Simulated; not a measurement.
Predict the output of the script below (Python API).

Script `c2h4alclo.py`:
```python
# -*- coding: utf-8 -*-
"""C2H4AlClO at several levels of theory."""

from pathlib import Path
import warnings

import dft as az
import numpy as np

GEOMETRY = """
O     0.91780    1.38670   -0.13220
C     0.07420    0.28420   -0.04030
Al    0.96220   -1.42780    0.26880
C    -1.17990    0.33420   -0.15300
Cl   -2.14000    1.80510   -0.45360
H     0.48550    2.36970   -0.30980
H     2.61260   -1.46890    0.41760
H     0.18310   -2.75770    0.40520
H    -1.82700   -0.57170   -0.01970
"""

warnings.simplefilter("ignore", az.DeckWarning)

c2h4alclo = az.Crystal.molecule()
for line in GEOMETRY.strip().splitlines():
    symbol, *xyz = line.split()
    c2h4alclo = c2h4alclo.atom(symbol, [float(v) for v in xyz])

setup = c2h4alclo.calculation().basis(gaussian="cc-pVDZ")

print("functional    E (Ha)        dipole (D)   HOMO (eV)  LUMO (eV)")
for name in ["pbe0", "cam_b3lyp", "hf", "hse06", "lda"]:
    r = setup.functional(name).forces().orbitals().run(runs_dir="runs").report
    lines = Path(r["orbitals_path"]).read_text().splitlines()
    field_of = lambda key: [line.split("=")[1].strip() for line in lines if line.startswith(key)]
    orbitals = [(27.211386 * float(e), s, float(n)) for e, s, n in zip(field_of("Ene="), field_of("Spin="), field_of("Occup="))]
    homo = max(e for e, _, n in orbitals if n > 0.5)
    lumo = min(e for e, _, n in orbitals if n < 0.5)
    dipole = 4.803205 * np.linalg.norm(r["charge_distribution"]["dipole_moment_e_ang"])
    print(f"{name:10s} {r['free_energy_ev'] / 27.211386246:14.6f} {dipole:9.3f} {homo:11.3f} {lumo:10.3f}")
```

```console
$ python c2h4alclo.py
functional    E (Ha)        dipole (D)   HOMO (eV)  LUMO (eV)
pbe0          -855.974460     0.395      -7.050     -1.794
cam_b3lyp     -856.357939     0.432      -8.307     -0.830
hf            -854.287592     0.705      -9.974      0.940
hse06         -855.953293     0.393      -6.650     -2.161
lda           -852.595769     0.332      -5.875     -2.725
```

What to keep in mind:
- Total energies depend on the basis set; only differences at equal settings carry meaning.
- The geometry is a force-field or estimated start, not a minimum of this method, and the basis set is short of its limit. A lower total doesn't mark the better method: functionals have no common bound, and MP2 and coupled cluster aren't variational.
- Levels such as HOMO and LUMO are orbital energies: with these approximate functionals they aren't the ionisation energy and electron affinity, and their gap isn't the fundamental gap.
- For Al to Cl the sets with a tight d function, cc-pV(X+d)Z, are usual.
- hse06 follows the composition of plane-wave codes, whose totals differ by tens of mHa, up to about 0.1 Ha, from the form usual in Gaussian-basis programs (wpbeh).
- Run time: 11 s on 1 thread of Intel(R) Xeon(R) 6975P-C (Granite Rapids) (shared host), peak memory 0.31 GiB.

(A comment or docstring line of the script was reworded after the run, the code is as it ran; lines on the test bed's own set-up are left out of the output.)
